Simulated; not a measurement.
# YSe: what a guessed cell relaxes into

The task: take a trial cell of YSe to zero force and stress.

Program: an electronic-structure code. Level of theory: DFT PBE, scalar-relativistic, plane waves, PAW. These are calculated values, not measurements.

2 further runs of the same task are left out: 1 that didn't finish, 1 set aside as unsound or not needed.

### Step 1. The system as given

It takes space group P4/mmm (No. 123, tetragonal). Conventional cell: a = 4.066 Å, b = 4.066 Å, c = 14.000 Å, α = 90.00°, β = 90.00°, γ = 90.00°. Around Y (site symmetry 4/mmm) lie 4 Se at 2.88 Å. Around Se (site symmetry 4/mmm) lie 4 Y at 2.88 Å.

As a file:

```
CELL_PARAMETERS angstrom
4.06586 0.00000 0.00000
0.00000 4.06586 0.00000
0.00000 0.00000 14.00000
ATOMIC_POSITIONS crystal
Y 0.50000 0.50000 0.50000
Se 0.00000 0.00000 0.50000
```

A structure generator made this guess: thin slice cut from a crystal along (001). The dimensions are guesses.

Only a and b are periodic; c spans vacuum, so the box's volume, pressure and space group aren't properties of the sheet.

### Step 2. Probe: one point on a coarse mesh

Input file input.yaml:

```yaml
crystal:
  lattice:
    - [4.065864, 0.0, 0.0]
    - [0.0, 4.065864, 0.0]
    - [0.0, 0.0, 14.0]
  atoms:
    - { symbol: "Y", position: [0.5, 0.5, 0.5] }
    - { symbol: Se, position: [0.0, 0.0, 0.5] }
  periodic: [true, true, false]
basis:
  ecutwfc: 420
kpoints:
  mp_grid: { grid: [4, 4, 1] }
hamiltonian:
  xc: pbe
scf:
  occupations: { method: gaussian, width: 0.1 }
  lower_state_search: "off"
output:
  forces: true
  stress: true
  eigenvalues: true
```

Run with:

```sh
$ dft run input.yaml --threads 1 --pin off --max-ram 2048MiB --backend cpu --events-out ev --progress --plain --runs-dir out
```

The program printed, cut to the lines that bear on the results:

```text
[...]
SCF converged after 8 iterations
Free energy (F): -9319.792736 eV
[...]
E sigma→0 (E₀):  -9319.789958 eV
Entropy (-TS):   -0.005556 eV (-2.778 meV/atom)
Fermi energy:    -3.144265 eV
[...]
--- Forces (eV/Å), atoms counted from 1 ---
  atom   1  Y     -0.00000000    -0.00000000     0.00000000
  atom   2  Se     0.00000000     0.00000000     0.00000000
[...]
--- 2D stress c σ (N/m, compression-positive) ---
       -2.389503       0.000000       0.000000
        0.000000      -2.389503       0.000000
        0.000000       0.000000       0.000000
  P = ½ c Tr σ = -2.3895 N/m
--- Band table (eV; the first three rows and the last of 6) ---
  k-point 0: bands = ["-51.6992", "-51.6878", "-51.6869", "-51.6847", "-51.6847", "-47.5635", "-27.6645", "-27.4481", "-27.4481", "-17.2651", "-6.8474", "-6.1019", "-6.1019", "-4.4323", "-3.6312", "-2.2578", "-1.8781", "-1.8781"]
[...]
```

It took 3.2 s on 1 thread of Arm Neoverse V2, shared host; peak memory 0.48 GiB.

The probe gives largest force 0.00 eV/Å, gap on this mesh none (metal). A guess like this is first relaxed loosely on the coarse mesh.

### Step 3. A loose first relaxation

input.yaml: that of step 2 with these lines changed.

```diff
@@ -22 +22,6 @@
   eigenvalues: true
+relax:
+  adjacent_minimum: "off"
+  f_tol: 0.04
+  max_steps: 70
+  cell: { stress_2d_tol: 0.16 }
```

Run with:

```sh
$ dft run input.yaml --threads 1 --pin off --max-ram 2048MiB --backend cpu --events-out ev --progress --plain --runs-dir out
```

The program printed:

```text
Warning: crystal.periodic: the lattice vector that does not repeat stood 0.000° off the slab's normal, 14.000 Å along it as the deck builds it. The run solves the slab on a vector along the normal, 23.800 Å long, with every atom where it was (on the deck's vector they left 14.00 Å outside them, and the widest stretch free of ions among them is 0.00 Å). A fractional position that the run reports is one of the run's cell, which starts as this one, and not of the deck's: it goes into a deck with that cell's vectors. The slab on that cell runs as it stands in a deck that lists each atom with its symbol and moment, types crystal.periodic and leaves out crystal.checkpoint, crystal.saddle_side, crystal.structure_sha256, crystal.space_group, crystal.setting, crystal.reduce_to_primitive, crystal.supercell, crystal.defects and each atom's wyckoff. Where those keys changed the vectors of the plane, lay the indices of each lattice_plane and lattice_line anew on these rows. Along the normal they count this vector already. An outside_sphere can name other atoms there (type this run's as sites). In the order of the run's atom list the slab is: crystal.lattice: [[4.065864, 0.0, 0.0], [0.0, 4.065864, 0.0], [0.0, 0.0, 23.8]]; position: [0.5, 0.5, 0.29411764705882354]; position: [0.0, 0.0, 0.29411764705882354];
Warning: RAYON_NUM_THREADS=1 ignored (pool sized by the plan → 1); use --threads N
crystal.periodic: the lattice vector that does not repeat stood 0.000° off the slab's normal, 14.000 Å along it as the deck builds it. The run solves the slab on a vector along the normal, 23.800 Å long, with every atom where it was (on the deck's vector they left 14.00 Å outside them, and the widest stretch free of ions among them is 0.00 Å). A fractional position that the run reports is one of the run's cell, which starts as this one, and not of the deck's: it goes into a deck with that cell's vectors. The slab on that cell runs as it stands in a deck that lists each atom with its symbol and moment, types crystal.periodic and leaves out crystal.checkpoint, crystal.saddle_side, crystal.structure_sha256, crystal.space_group, crystal.setting, crystal.reduce_to_primitive, crystal.supercell, crystal.defects and each atom's wyckoff. Where those keys changed the vectors of the plane, lay the indices of each lattice_plane and lattice_line anew on these rows. Along the normal they count this vector already. An outside_sphere can name other atoms there (type this run's as sites). In the order of the run's atom list the slab is: crystal.lattice: [[4.065864, 0.0, 0.0], [0.0, 4.065864, 0.0], [0.0, 0.0, 23.8]]; position: [0.5, 0.5, 0.29411764705882354]; position: [0.0, 0.0, 0.29411764705882354];
Engine: dft, aarch64-unknown-linux-gnu
Pseudopotentials: kind: paw
Pseudopotential: Y, paw, valence charge 11, recommended cutoff 420 eV (normal), Y.paw
Pseudopotential: Se, paw, valence charge 16, recommended cutoff 420 eV (normal), Se.paw
Functional definition: PBE
  parameter kappa = 0.804
  parameter beta = 0.06672455060314922
  exchange = pbe_x(kappa = kappa, mu = beta*pi^2/3)
  correlation = pbe_c(beta = beta)
Crystal: 2 atoms, lattice volume = 393.444 Å³
Basis set: ecut = 420 eV, 7719 PW (Γ), exchange–correlation on 60×60×320 points (8 copies of the dense FFT grid, shifted against one another)
Bands: 18, of which v1, the nominal top of the filled ones, is band 14 counted from 1 (13 counted from 0)
Symmetry: 16 space group operations
Space group: P4/mmm (ITA 123), of the structure as read, at distance tolerance 7.3e-5 Å
k-points: 6 of 16
Non-local potential: Y, projectors of the file, l = 0: 3, l = 1: 2, l = 2: 2, l = 3: 1
Non-local potential: Se, projectors of the file, l = 0: 2, l = 1: 2, l = 2: 3, l = 3: 1
PAW form: soft (Blöchl's): semilocal exchange-correlation on the pseudo side does not see the compensation charge
PAW one-centre angular grid: Y, 590 points (default); XC on 64 Gauss nodes
PAW one-centre angular grid: Se, 590 points (default); XC on 64 Gauss nodes
Initial density: superposition of atomic densities (neutral atoms: chi_scale 0, normalization atom), corrected by the library's trained network
Initial wavefunctions: pseudopotential atomic-orbital guess
Functional: x = pbe(κ = 0.804, μ = 0.2195149727645171), c = pbe(β = 0.06672455060314922)
SCF iter   1: F=—  HF=-9319.789887 eV  |F-HF|=—  |Δ(HF+E_count)|=         —  Δρ=1.68e-3  dr2=1.83e-2  ethr=1.77e-3  ⟨swp⟩=8.8  Hψ=658  notcnv=0
preconditioner: auto → LDOS  [insulator: Δε(μ)=0.277 eV  Ē_g=4.955 eV  σ=0.100 eV  W_gap=0.95  n_scr=40 (ndim 8)  ℏωp=5.0 eV  f_vac=0.767  D(μ)=0.88/eV (n_scr^D=4)  ε∞_Penn≈2.0  β→1.0]
SCF iter   2: F=—  HF=-9319.794527 eV  |F-HF|=—  |Δ(HF+E_count)|=   4.64e-3  Δρ=1.45e-3  dr2=1.33e-2  ethr=6.78e-5  ⟨swp⟩=2.8  Hψ=244  notcnv=0
SCF iter   3: F=—  HF=-9319.792312 eV  |F-HF|=—  |Δ(HF+E_count)|=   2.22e-3  Δρ=1.71e-4  dr2=1.28e-4  ethr=4.94e-5  ⟨swp⟩=1.8  Hψ=126  notcnv=0
SCF iter   4: F=—  HF=-9319.792671 eV  |F-HF|=—  |Δ(HF+E_count)|=   3.59e-4  Δρ=9.56e-5  dr2=2.38e-5  ethr=4.72e-7  ⟨swp⟩=4.2  Hψ=257  notcnv=0
SCF iter   5: F=—  HF=-9319.792736 eV  |F-HF|=—  |Δ(HF+E_count)|=   6.57e-5  Δρ=3.66e-5  dr2=1.08e-5  ethr=8.82e-8  ⟨swp⟩=2.5  Hψ=210  notcnv=0
SCF iter   6: F=—  HF=-9319.792737 eV  |F-HF|=—  |Δ(HF+E_count)|=   4.26e-7  Δρ=3.43e-5  dr2=7.81e-6  ethr=3.98e-8  ⟨swp⟩=2.8  Hψ=212  notcnv=0
SCF iter   7: F=—  HF=-9319.792736 eV  |F-HF|=—  |Δ(HF+E_count)|=   9.44e-7  Δρ=1.60e-5  dr2=1.20e-6  ethr=2.89e-8  ⟨swp⟩=2.5  Hψ=139  notcnv=0
SCF iter   8: F=-9319.792736 eV  HF=-9319.792736 eV  |F-HF|=6.51e-9  |Δ(HF+E_count)|=   2.74e-7  Δρ=1.71e-6  dr2=2.45e-8  ethr=3.70e-10  ⟨swp⟩=7.7  Hψ=643  notcnv=0
SCF 1 converged in 8 iterations: F = -9319.792736 eV  dr2 = 2.45e-8
relax step   1: F+E_penalty+E_count = -9319.79273553 eV  Δ(F+E_penalty+E_count) = +0.000e0 eV  max|allowed force component| = 1.164e-29 eV/Å  Δτ_max = 0.0000 Å  P = -2.390 N/m  Ω = 393.444 Å³  fix = [c, alpha, beta]  reactions: c +0.000 N/m  (8 SCF iters, dr2 threshold 1.00e-7 eV, accepted)
Crystal: 2 atoms, lattice volume = 370.674 Å³
Basis set: ecut = 420 eV, 7287 PW (Γ), exchange–correlation on 60×60×320 points (8 copies of the dense FFT grid, shifted against one another)
Initial density: handed on by an earlier stage of this run
Initial wavefunctions: those handed on with the density
iter 1 solved again at ethr=2.15e-4 eV; its pass at ethr=3.10e-3 eV (dr2=5.81e-2 eV) is discarded
SCF iter   1: F=—  HF=-9319.883617 eV  |F-HF|=—  |Δ(HF+E_count)|=         —  Δρ=2.18e-3  dr2=6.13e-2  ethr=2.15e-4  ⟨swp⟩=2.0  Hψ=723  notcnv=0
preconditioner: auto → LDOS  [insulator: Δε(μ)=0.229 eV  Ē_g=5.304 eV  σ=0.100 eV  W_gap=0.89  n_scr=32 (ndim 8)  ℏωp=5.1 eV  f_vac=0.770  D(μ)=1.54/eV (n_scr^D=6)  ε∞_Penn≈1.9  β→1.0]
SCF iter   2: F=—  HF=-9319.874166 eV  |F-HF|=—  |Δ(HF+E_count)|=   9.45e-3  Δρ=1.97e-3  dr2=2.07e-2  ethr=2.15e-4  ⟨swp⟩=2.2  Hψ=161  notcnv=0
SCF iter   3: F=—  HF=-9319.871217 eV  |F-HF|=—  |Δ(HF+E_count)|=   2.95e-3  Δρ=2.62e-4  dr2=3.41e-4  ethr=7.68e-5  ⟨swp⟩=1.8  Hψ=145  notcnv=0
SCF iter   4: F=—  HF=-9319.871424 eV  |F-HF|=—  |Δ(HF+E_count)|=   2.08e-4  Δρ=1.01e-4  dr2=1.13e-4  ethr=1.26e-6  ⟨swp⟩=3.0  Hψ=192  notcnv=0
SCF iter   5: F=—  HF=-9319.871488 eV  |F-HF|=—  |Δ(HF+E_count)|=   6.37e-5  Δρ=5.36e-5  dr2=2.43e-5  ethr=4.17e-7  ⟨swp⟩=2.8  Hψ=163  notcnv=0
SCF iter   6: F=—  HF=-9319.871484 eV  |F-HF|=—  |Δ(HF+E_count)|=   3.64e-6  Δρ=2.54e-5  dr2=5.46e-6  ethr=9.01e-8  ⟨swp⟩=2.8  Hψ=201  notcnv=0
SCF iter   7: F=-9319.871483 eV  HF=-9319.871483 eV  |F-HF|=5.34e-8  |Δ(HF+E_count)|=   9.46e-7  Δρ=4.07e-6  dr2=6.36e-8  ethr=7.41e-10  ⟨swp⟩=8.3  Hψ=675  notcnv=0
the search or the solves at the SCF's close seem to have found levels that the self-consistency loop had missed (the run counts 1). By its estimate they hold under 1e-12 electrons; where the run keeps them, the occupations were computed again with them
SCF 2 converged in 7 iterations: F = -9319.871483 eV  dr2 = 6.36e-8
relax step   2: F+E_penalty+E_count = -9319.87148335 eV  Δ(F+E_penalty+E_count) = -7.875e-2 eV  max|allowed force component| = 2.909e-30 eV/Å  Δτ_max = 0.0000 Å  P = -0.083 N/m  Ω = 370.674 Å³  energy of the carried Pulay correction = +9.718e-5 eV  fix = [c, alpha, beta]  reactions: c +0.000 N/m  (7 SCF iters, dr2 threshold 2.00e-7 eV, accepted)
Basis set: ecut = 420 eV, 7287 PW (Γ), exchange–correlation on 54×54×320 points (8 copies of the dense FFT grid, shifted against one another)
Initial wavefunctions: pseudopotential atomic-orbital guess (no wavefunctions were taken with the density)
iter 1 solved again at ethr=5.63e-6 eV; its pass at ethr=3.10e-3 eV (dr2=1.52e-3 eV) is discarded
SCF iter   1: F=—  HF=-9319.871333 eV  |F-HF|=—  |Δ(HF+E_count)|=         —  Δρ=1.03e-5  dr2=1.31e-7  ethr=5.63e-6  ⟨swp⟩=5.0  Hψ=1022  notcnv=0
eigensolver tolerance schedule: the retry pair's looser diagonalisation over-reported the residual by 11575.45 of it (diagonalisation noise at an unbounded share of the residual, at the tolerance the schedule requests for it); recorded, not acted on — ethr = c·dr2/N_el stays at c = 1.0e-1
preconditioner: auto → LDOS  [insulator: Δε(μ)=0.252 eV  Ē_g=5.292 eV  σ=0.100 eV  W_gap=0.93  n_scr=32 (ndim 8)  ℏωp=5.1 eV  f_vac=0.772  D(μ)=1.17/eV (n_scr^D=4)  ε∞_Penn≈1.9  β→1.0]
SCF iter   2: F=—  HF=-9319.871365 eV  |F-HF|=—  |Δ(HF+E_count)|=   3.16e-5  Δρ=1.86e-6  dr2=7.79e-9  ethr=4.86e-10  ⟨swp⟩=5.5  Hψ=350  notcnv=0
SCF iter   3: F=—  HF=-9319.871365 eV  |F-HF|=—  |Δ(HF+E_count)|=   4.53e-9  Δρ=6.86e-7  dr2=1.84e-9  ethr=2.89e-11  ⟨swp⟩=2.8  Hψ=210  notcnv=0
SCF iter   4: F=—  HF=-9319.871365 eV  |F-HF|=—  |Δ(HF+E_count)|=  3.27e-11  Δρ=3.52e-7  dr2=8.97e-10  ethr=6.81e-12  ⟨swp⟩=3.0  Hψ=222  notcnv=0
SCF iter   5: F=-9319.871365 eV  HF=-9319.871365 eV  |F-HF|=1.49e-10  |Δ(HF+E_count)|=  3.53e-10  Δρ=1.14e-7  dr2=9.68e-11  ethr=1.00e-12  ⟨swp⟩=9.0  Hψ=644  notcnv=0
SCF 3 converged in 5 iterations: F = -9319.871365 eV  dr2 = 9.68e-11
relax step   3: F+E_penalty+E_count = -9319.87136467 eV  Δ(F+E_penalty+E_count) = +1.187e-4 eV  max|allowed force component| = 6.311e-30 eV/Å  Δτ_max = 0.0000 Å  P = -0.082 N/m  Ω = 370.674 Å³  fix = [c, alpha, beta]  reactions: c +0.000 N/m  stress off target by 8.19e-2 N/m on what of the cell is left free  SCF on the basis re-selected at this cell (its energy is not comparable with the rows above)  (5 SCF iters)
basis re-selected at this cell: Δ(F+E_penalty+E_count) = +1.187e-4 eV, ΔP = +0.001 N/m vs the last step (what re-selecting the basis moved, of the pressure what is left beyond the Pulay correction that the steps carried, after the strain that the cell walked since its last selection, with what the two solves' SCF thresholds leave and, on support functions, any second-order correction that the steps lacked; it is no measure of the basis error at this ecutwfc). The dense FFT grid was sized anew with the basis: this SCF ran on 27×27×160 points, the steps before it on 30×30×160, so part of this shift can come from that change (see relax.cell in the input reference). This SCF's stress stands 8.19e-2 N/m from its target on what of the cell is left free (relax.cell.stress_2d_tol is 1.60e-1 N/m) and its largest allowed force component is 6.31e-30 eV/Å (relax.f_tol is 4.00e-2 eV/Å): within both
SCF converged after 5 iterations
Free energy (F): -9319.871365 eV
Harris-Foulkes:  -9319.871365 eV  (|F-HF|=1.49e-10)
Internal energy: -9319.865491 eV  (E = F + TS)
E sigma→0 (E₀):  -9319.868428 eV
Entropy (-TS):   -0.005873 eV (-2.937 meV/atom)
Fermi energy:    -3.138223 eV
--- Per-component energies (eV) ---
  E_band       = -858.620005
  E_kinetic    = 424.322610
  E_local      = -25519.552369  (includes V_loc(G=0)·N_el)
  E_nonlocal   = -546.482547
  E_hartree    = 12456.973382
  E_xc         = -277.718432
  E_vxc        = -297.453476  (∫ρ·V_xc dr)
  E_paw        = -4736.238045  (= ΣΔE_a)
  E_vpaw       = 166.599909  (= ΣTr[D̂ρ^β])
  E_aug_tail   = -0.000583  (compensation charges beyond the density's cutoff)
  E_ewald      = 8878.830492
  E_smearing   = -0.005873  (= −TS)
  E_closure    = 0.000000  (closes the sum)
  Σ components = -9319.871365   (vs F -9319.871365, Δ=0.00e0)
--- Forces (eV/Å), atoms counted from 1 ---
  atom   1  Y     -0.00000000    -0.00000000     0.00000000
  atom   2  Se     0.00000000     0.00000000     0.00000000
  max |Σ_I F_I| component: 6.31e-30 eV/Å
--- 2D stress c σ (N/m, compression-positive) ---
       -0.081912       0.000000       0.000000
        0.000000      -0.081912       0.000000
        0.000000       0.000000       0.000000
  P = ½ c Tr σ = -0.0819 N/m
--- Band table (eV; the first three rows and the last of 6) ---
  k-point 0: bands = ["-51.7619", "-51.7584", "-51.7525", "-51.7525", "-51.7476", "-47.3061", "-27.4285", "-27.2239", "-27.2239", "-17.5203", "-7.0558", "-6.0769", "-6.0769", "-4.6135", "-3.6294", "-2.1560", "-1.7119", "-1.7119"]
  k-point 1: bands = ["-51.7620", "-51.7581", "-51.7526", "-51.7525", "-51.7475", "-47.3026", "-27.4221", "-27.3223", "-27.2092", "-17.1708", "-8.0273", "-7.0867", "-7.0725", "-3.2646", "-3.0126", "-1.7204", "-1.5343", "-0.6560"]
  k-point 2: bands = ["-51.7621", "-51.7579", "-51.7526", "-51.7525", "-51.7473", "-47.2991", "-27.4175", "-27.4156", "-27.1944", "-16.7809", "-9.2433", "-7.7193", "-7.1288", "-2.5959", "-1.3344", "-1.2565", "-0.7876", "-0.7375"]
  k-point 5: bands = ["-51.7632", "-51.7578", "-51.7526", "-51.7526", "-51.7470", "-47.2900", "-27.4048", "-27.3512", "-27.3512", "-17.1462", "-7.5073", "-7.5073", "-6.1105", "-3.3433", "-3.3433", "-2.0296", "-0.5304", "-0.0053"]
--- Relaxed structure (2 steps of the walk, 2 accepted, 1 SCFs on fresh bases) ---
  F+E_penalty+E_count = -9319.87136467 eV   max|allowed force component| = 6.311e-30 eV/Å   (the final SCF, on the basis selected at the relaxed cell)
  cell:  # Å, volume = 370.6737 Å³
    - [3.946457309068082, -1.7098280278534118e-33, 0.0]
    - [-1.7098280278534118e-33, 3.946457309068082, 0.0]
    - [0.0, 0.0, 23.8]
  atoms:
    - { symbol: Y, position: [0.5, 0.5, 0.29411764705882354] }
    - { symbol: Se, position: [5.328931777933645e-35, 5.921035308815161e-36, 0.29411764705882354] }
```

Wall time 10 s (1 thread of Arm Neoverse V2, shared host); peak memory 0.49 GiB.

Relaxation path:

| step | energy from step 1 (eV/cell) | largest force component (eV/Å) | area (Å²) |
| --- | --- | --- | --- |
| 1 | 0.0000 | 0.0000 | 16.531 |
| 2 | -0.0787 | 0.0000 | 15.575 |
| 3 | -0.0786 | 0.0000 | 15.575 |

Step 1 is the start. The plane-wave basis is chosen anew at step 3, where the geometry repeats and the energy can jump. The program itself set the box along c to 23.8 Å, to cut off the images.

```csv
,before,after
a (Å),4.066,3.946
b (Å),4.066,3.946
γ (°),90.0,90.0
area (Å²/atom),8.27,7.79
thickness between outermost nuclei (Å),0.00,0.00
shortest distance (Å),2.875,2.791
layer group,p4/mmm (No. 61),p4/mmm (No. 61)
```

(Part 1 of 2 ends here.)
